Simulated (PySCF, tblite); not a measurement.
# C6H14BP: geometry, infrared bands and NMR shifts

What infrared bands and NMR shifts should C6H14BP (`[BH3-][P@+]12CC[C@H](CC1)C2`) show?

Computed with tblite 0.8.0 and PySCF 2.14.0, with density-fitted response routines of our own, on a single molecule in the gas phase. Atoms count from 0, in the outputs and in this text.

### Step 1. The starting structure

22 atoms, charge 0, multiplicity 1; geometry from: force field or distance geometry start.

Bonds of the start (Å): B0–P1 1.80, P1–C2 1.80, C2–C3 1.53, C3–C4 1.50, C4–C5 1.49, C5–C6 1.51, C4–C7 1.54, C6–P1 1.81, C7–P1 1.82, B0–H8 1.20, B0–H9 1.19, B0–H10 1.19, C2–H11 1.09, C2–H12 1.10, C3–H13 1.09, C3–H14 1.13, C4–H15 1.12, C5–H16 1.12, C5–H17 1.10, C6–H18 1.10, C6–H19 1.12, C7–H20 1.10, C7–H21 1.10.

### Step 2. Optimising the geometry with GFN2-xTB

What the job is given:

```
{"job": {"kind": "relax", "xc": "GFN2-xTB", "basis": "xTB"}, "charge": 0, "multiplicity": 1}
B      2.524200    -0.291800    -0.820100
P      0.851900    -0.078300    -0.192900
C      0.362100     1.499600     0.510100
C     -1.156100     1.392400     0.407200
C     -1.518200     0.073400    -0.210500
C     -1.319600    -1.028500     0.775700
C      0.156400    -1.332300     0.905500
C     -0.531900    -0.156200    -1.366600
H      2.940500     0.710600    -1.326300
H      2.615800    -1.142600    -1.645300
H      3.301100    -0.584400     0.036300
H      0.709600     1.687200     1.526700
H      0.663400     2.285900    -0.198800
H     -1.633600     2.260100    -0.038800
H     -1.515100     1.352000     1.478000
H     -2.573500     0.058200    -0.573600
H     -1.648100    -0.695800     1.797400
H     -1.925600    -1.897700     0.475200
H      0.533100    -1.299600     1.943100
H      0.323900    -2.319500     0.411500
H     -0.523200     0.679600    -2.078600
H     -0.647500    -1.152900    -1.815900
```

The run is started by

```
$ OMP_NUM_THREADS=1 python probes_run.py task.json out
```

The driver reads the jobs from task.json and runs them one after another.

Output:

```text
step      E/eV     max force
  0    -645.78123    2.804
  1    -646.15313    2.059
  2    -646.33776    1.053
  3    -646.48539    0.581
  4    -646.52471    0.337
  5    -646.53871    0.260
  6    -646.55001    0.234
  7    -646.56104    0.256
  8    -646.57154    0.258
  9    -646.58073    0.307
 10    -646.58697    0.199
 11    -646.59054    0.150
 12    -646.59411    0.147
 13    -646.59892    0.196
 14    -646.60422    0.222
 15    -646.60861    0.149
 16    -646.61174    0.130
 17    -646.61421    0.133
 18    -646.61693    0.147
 19    -646.62018    0.128
 20    -646.62335    0.128
 21    -646.62638    0.125
 22    -646.62994    0.178
 23    -646.63396    0.195
 24    -646.63722    0.121
 25    -646.63908    0.079
 26    -646.64018    0.069
 27    -646.64128    0.083
 28    -646.64250    0.089
 29    -646.64349    0.078
 30    -646.64405    0.049
 31    -646.64434    0.032
 32    -646.64452    0.032
 33    -646.64468    0.027
 34    -646.64484    0.024
 35    -646.64504    0.035
 36    -646.64529    0.033
 37    -646.64557    0.037
 38    -646.64585    0.039
 39    -646.64612    0.036
 40    -646.64639    0.033
 41    -646.64668    0.033
 42    -646.64701    0.037
 43    -646.64738    0.047
 44    -646.64777    0.049
 45    -646.64816    0.042
 46    -646.64850    0.036
 47    -646.64882    0.042
 48    -646.64912    0.048
 49    -646.64944    0.042
 50    -646.64978    0.044
 51    -646.65012    0.053
 52    -646.65050    0.056
 53    -646.65093    0.059
 54    -646.65142    0.051
 55    -646.65192    0.047
 56    -646.65235    0.041
 57    -646.65266    0.037
 58    -646.65286    0.035
 59    -646.65298    0.031
 60    -646.65313    0.024
 61    -646.65325    0.020
 62    -646.65330    0.014
 63    -646.65333    0.013
 64    -646.65335    0.010
 65    -646.65336    0.008
```

Step by step: (not every step is listed)

| step | energy from step 0 (eV) | largest force (eV/Å) |
| --- | --- | --- |
| 0 | 0.0000 | 2.8035 |
| 1 | -0.3719 | 2.0589 |
| 2 | -0.5565 | 1.0529 |
| 3 | -0.7042 | 0.5808 |
| 4 | -0.7435 | 0.3374 |
| 5 | -0.7575 | 0.2596 |
| 6 | -0.7688 | 0.2337 |
| 7 | -0.7798 | 0.2564 |
| 8 | -0.7903 | 0.2581 |
| 13 | -0.8177 | 0.1958 |
| 18 | -0.8357 | 0.1467 |
| 23 | -0.8527 | 0.1946 |
| 28 | -0.8613 | 0.0890 |
| 33 | -0.8634 | 0.0269 |
| 38 | -0.8646 | 0.0391 |
| 43 | -0.8661 | 0.0471 |
| 48 | -0.8679 | 0.0477 |
| 53 | -0.8697 | 0.0586 |
| 58 | -0.8716 | 0.0354 |
| 60 | -0.8719 | 0.0241 |
| 61 | -0.8720 | 0.0201 |
| 62 | -0.8721 | 0.0139 |
| 63 | -0.8721 | 0.0126 |
| 64 | -0.8721 | 0.0099 |
| 65 | -0.8721 | 0.0082 |

Distances of close pairs at the start and the end, largest changes first:

| bond | before (Å) | after (Å) | change (Å) |
| --- | --- | --- | --- |
| B0–P1 | 1.799 | 1.922 | +0.123 |
| P1–C2 | 1.796 | 1.849 | +0.053 |
| C4–C5 | 1.492 | 1.534 | +0.042 |
| P1–C6 | 1.806 | 1.848 | +0.042 |
| C3–H14 | 1.130 | 1.091 | -0.040 |
| C5–H16 | 1.124 | 1.090 | -0.033 |
| C3–C4 | 1.501 | 1.534 | +0.033 |
| P1–C7 | 1.816 | 1.844 | +0.028 |

The final coordinates are the input of the step that follows.

### Step 3. Infrared spectrum with GFN2-xTB

What the job is given:

```
{"job": {"kind": "ir", "xc": "GFN2-xTB", "basis": "xTB"}, "charge": 0, "multiplicity": 1}
B      2.720374    -0.318356    -0.931628
P      0.921260    -0.097380    -0.293576
C      0.347463     1.436077     0.565543
C     -1.189483     1.417115     0.472414
C     -1.600494     0.098645    -0.194997
C     -1.370477    -1.073735     0.767172
C      0.149008    -1.294929     0.883058
C     -0.602925    -0.109313    -1.331359
H      2.890405     0.587987    -1.684113
H      2.721731    -1.389192    -1.452022
H      3.394959    -0.261467     0.048329
H      0.708008     1.434302     1.595822
H      0.776533     2.309888     0.071577
H     -1.539688     2.254553    -0.133507
H     -1.649804     1.508339     1.456790
H     -2.639793     0.134264    -0.530400
H     -1.817729    -0.865464     1.739559
H     -1.850835    -1.968701     0.368156
H      0.527246    -1.114756     1.890990
H      0.437591    -2.309945     0.603222
H     -0.607441     0.700248    -2.061435
H     -0.736322    -1.058793    -1.850443
```

Output:

```text
mode    cm-1     km/mol
  1      91.0      3.80
  2     101.6      4.12
  3     118.4      1.19
  4     149.2      0.13
  5     244.6      0.08
  6     350.7      0.85
  7     351.1      0.24
  8     403.0      1.52
  9     476.8      6.53
 10     620.3     38.39
 11     659.4     17.23
 12     710.3      7.56
 13     722.9     12.71
 14     730.1      4.75
 15     755.6     37.38
 16     782.7      8.86
 17     795.7     21.86
 18     836.1     13.30
 19     857.6     28.88
 20     873.9      5.55
 21     884.5      0.27
 22     954.1      4.87
 23     965.2      0.12
 24    1000.9      5.43
 25    1024.0      5.00
 26    1063.1      1.24
 27    1065.6     54.78
 28    1076.6    162.39
 29    1116.6      2.13
 30    1142.1      1.79
 31    1166.0      7.72
 32    1185.7      2.22
 33    1201.3     33.20
 34    1201.8      4.74
 35    1203.5     26.98
 36    1207.4      8.29
 37    1212.7      8.34
 38    1278.8      2.67
 39    1285.2      0.96
 40    1315.9      0.78
 41    1322.5      0.42
 42    1438.4      2.63
 43    1445.8      1.74
 44    1453.9      2.38
 45    1489.3      2.54
 46    1504.4      0.87
 47    2439.4    183.13
 48    2444.9    180.76
 49    2450.3    142.88
 50    2955.1     39.71
 51    2956.1      1.31
 52    2960.6      4.22
 53    2975.1      1.79
 54    2977.0     35.87
 55    2978.3      8.41
 56    2983.5     36.09
 57    2985.6     49.74
 58    2991.0     31.81
 59    2995.5     37.93
 60    2997.9     75.94
```

The strongest bands and the atoms that carry them (share of the mass-weighted mode):

| cm⁻¹ | km/mol | atoms |
| --- | --- | --- |
| 1066 | 54.8 | C3 13 %, C5 12 % |
| 1077 | 162.4 | H9 25 %, H8 25 %, H10 25 %, B0 14 % |
| 2439 | 183.1 | H10 75 %, H9 13 % |
| 2445 | 180.8 | H9 63 %, H8 23 % |
| 2450 | 142.9 | H8 67 %, H9 18 %, H10 13 % |
| 2955 | 39.7 | H15 84 % |
| 2986 | 49.7 | H21 34 %, H20 27 % |
| 2998 | 75.9 | H16 50 %, H14 25 %, H17 11 % |

### Step 4. Shielding tensors: PBE0/pcSseg-1

Same as in step 3 but for these lines:

```diff
@@ -1,2 +1,2 @@
-{"job": {"kind": "ir", "xc": "GFN2-xTB", "basis": "xTB"}, "charge": 0, "multiplicity": 1}
+{"job": {"kind": "nmr", "xc": "PBE0", "basis": "pcSseg-1"}, "charge": 0, "multiplicity": 1}
 B      2.720374    -0.318356    -0.931628
```

With the program's defaults for keys left out, this is: GIAO PBE0/pcSseg-1 NMR shielding, non-relativistic, gas phase.

Output:

```text
coarse grid: 17912 points
cycle   1  E = -602.6488854028  dE =  1.008e+00  |g| = 4.863e-01  |ddm| = 4.135e+00
cycle   2  E = -602.6585328809  dE = -9.647e-03  |g| = 4.712e-01  |ddm| = 1.081e+00
cycle   3  E = -602.7210929998  dE = -6.256e-02  |g| = 5.752e-02  |ddm| = 5.135e-01
cycle   4  E = -602.7217642837  dE = -6.713e-04  |g| = 2.590e-02  |ddm| = 9.847e-02
cycle   5  E = -602.7219585294  dE = -1.942e-04  |g| = 4.169e-03  |ddm| = 3.239e-02
cycle   6  E = -602.7219625141  dE = -3.985e-06  |g| = 1.364e-03  |ddm| = 5.900e-03
final grid: 165592 points
cycle   7  E = -602.7727516166  dE = -6.100e-05  |g| = 1.002e-02  |ddm| = 4.626e-02
cycle   8  E = -602.7727389613  dE =  1.266e-05  |g| = 1.249e-02  |ddm| = 1.953e-02
cycle   9  E = -602.7727777624  dE = -3.880e-05  |g| = 1.227e-03  |ddm| = 1.180e-02
cycle  10  E = -602.7727781811  dE = -4.187e-07  |g| = 2.240e-04  |ddm| = 1.745e-03
cycle  11  E = -602.7727781944  dE = -1.325e-08  |g| = 6.375e-05  |ddm| = 3.190e-04
cycle  12  E = -602.7727781954  dE = -9.732e-10  |g| = 1.957e-05  |ddm| = 1.047e-04
converged SCF energy = -602.7727781954

GIAO shielding tensors (ppm)
atom      isotropic    diamagn.    paramagn.     s11        s22        s33       span
  0 B      151.732     187.952     -36.220    146.403    149.488    159.305     12.902
  1 P      295.480     965.192    -669.712    199.580    290.912    395.947    196.368
  2 C      161.374     253.004     -91.630    145.945    160.912    177.263     31.318
  3 C      153.704     247.748     -94.045    139.405    147.775    173.930     34.525
  4 C      146.203     250.935    -104.732    135.332    135.607    167.671     32.340
  5 C      153.803     247.766     -93.963    139.437    147.911    174.061     34.624
  6 C      161.180     253.055     -91.874    145.722    160.690    177.130     31.408
  7 C      151.706     253.770    -102.064    137.015    152.918    165.184     28.169
  8 H       30.856      28.588       2.268     26.823     29.262     36.484      9.660
  9 H       30.857      28.615       2.242     26.818     29.280     36.471      9.653
 10 H       30.825      28.441       2.385     26.806     29.268     36.401      9.595
 11 H       30.291      31.262      -0.971     26.042     27.620     37.211     11.168
 12 H       30.031      31.274      -1.244     24.455     27.657     37.980     13.526
 13 H       29.905      30.648      -0.742     24.369     27.112     38.234     13.865
 14 H       30.077      30.571      -0.494     25.513     27.354     37.364     11.851
 15 H       29.285      32.106      -2.820     25.170     25.369     37.317     12.146
 16 H       30.089      30.594      -0.504     25.520     27.373     37.374     11.853
 17 H       29.902      30.663      -0.760     24.359     27.117     38.231     13.872
 18 H       30.288      31.287      -0.999     26.024     27.644     37.197     11.173
 19 H       30.036      31.333      -1.296     24.464     27.689     37.957     13.493
 20 H       30.365      32.568      -2.203     26.277     26.830     37.987     11.710
 21 H       30.368      32.583      -2.214     26.289     26.832     37.983     11.694
```

It took 40 s on 1 thread, shared host.

Shifts follow as δ = σ(reference) − σ, with reference shieldings (ppm) from runs at the same level and on the same kind of geometry: 1H TMS 31.72, 13C TMS 186.9, 31P H3PO4 318.4, 11B BF3·OEt2 100.1. The references are single molecules in the gas phase. Atoms listed in one row are averaged.

| atoms | environment | σ (ppm) | δ (ppm) | δ scaled to CDCl3 |
| --- | --- | --- | --- | --- |
| C4 | sp3 CH in a ring | 146.2 | 40.7 | 37.8 |
| C7 | sp3 CH2 bonded to P | 151.7 | 35.2 | 32.5 |
| C3, C5 | sp3 CH2 in a ring | 153.8 | 33.2 | 30.5 |
| C2, C6 | sp3 CH2 bonded to P | 161.3 | 25.6 | 23.1 |
| H15 | hydrogen on an sp3 CH in a ring | 29.29 | 2.43 | 2.40 |
| H13, H17 | hydrogen on an sp3 CH2 in a ring | 29.90 | 1.81 | 1.81 |
| H12, H19 | hydrogen on an sp3 CH2 bonded to P | 30.03 | 1.68 | 1.69 |
| H14, H16 | hydrogen on an sp3 CH2 in a ring | 30.08 | 1.63 | 1.65 |
| H11, H18 | hydrogen on an sp3 CH2 bonded to P | 30.29 | 1.43 | 1.45 |
| H20, H21 | hydrogen on an sp3 CH2 bonded to P | 30.37 | 1.35 | 1.38 |
| H8, H9, H10 | hydrogen on a boron bonded to P | 30.85 | 0.87 | – |
| B0 | boron bonded to P, 3 H | 151.7 | -51.7 | – |
| P1 | phosphorus bonded to 3 C, B, in a 5-membered ring | 295.5 | 22.9 | – |

The scaled column applies a straight-line fit of computed shieldings to shifts measured in CDCl3 (root-mean-square error 0.16 ppm for H, 1.9 ppm for C).

The run also stored atomic charges by several schemes (e):

| atoms | Mulliken | IAO | Hirshfeld | ESP fit |
| --- | --- | --- | --- | --- |
| B0 | -0.13 | -0.68 | -0.16 | -0.37 |
| P1 | 0.23 | 1.02 | 0.38 | 0.46 |
| C2, C6 | -0.35 | -0.47 | -0.10 | -0.13 |
| C3, C5 | -0.11 | -0.26 | -0.07 | -0.20 |
| C4 | -0.37 | -0.11 | -0.03 | 0.26 |
| C7 | -0.28 | -0.46 | -0.11 | -0.36 |

Mayer bond orders: B0–P1 0.88, P1–C2 0.95, C2–C3 0.99, C3–C4 1.00, C4–C5 1.00, C5–C6 0.99, C4–C7 0.96, C6–P1 0.95, C7–P1 0.90.

Ring of atoms P1, C2, C3, C4, C7: NICS(0) -8.3, NICS(1) -6.2, NICS(1)zz -7.4 ppm.

The two faces differ (NICS(1)zz -4.8 and -10.0 ppm).

Ring of atoms P1, C4, C5, C6, C7: NICS(0) -8.2, NICS(1) -6.2, NICS(1)zz -7.4 ppm.

The two faces differ (NICS(1)zz -4.8 and -10.0 ppm).

### Step 5. Outcome

```
                                   quantity                                         value
  strongest single infrared mode (GFN2-xTB)                         2439 cm⁻¹, 183 km/mol
               zero-point energy (GFN2-xTB)                                117.1 kcal/mol
     13C shifts against TMS (PBE0/pcSseg-1)                    40.7, 35.2, 33.2, 25.6 ppm
      1H shifts against TMS (PBE0/pcSseg-1)  2.43, 1.81, 1.68, 1.63, 1.43, 1.35, 0.87 ppm
11B shifts against BF3·OEt2 (PBE0/pcSseg-1)                                     -51.7 ppm
   31P shifts against H3PO4 (PBE0/pcSseg-1)                                      22.9 ppm
```

What this shows: The optimisation took 65 steps and gained 0.872 eV; among the bonded pairs, B0–P1 changed most, from 1.799 to 1.922 Å. All 60 modes are real, so the xTB geometry is a minimum. The strongest single mode, at 2439 cm⁻¹, moves mainly H10. GFN2-xTB is a fitted tight-binding method: band positions and strengths are rough. Its intensities can rank the bands wrongly. At PBE0/pcSseg-1: The largest span, 196 ppm, is at P1, where the paramagnetic term is -670 ppm.
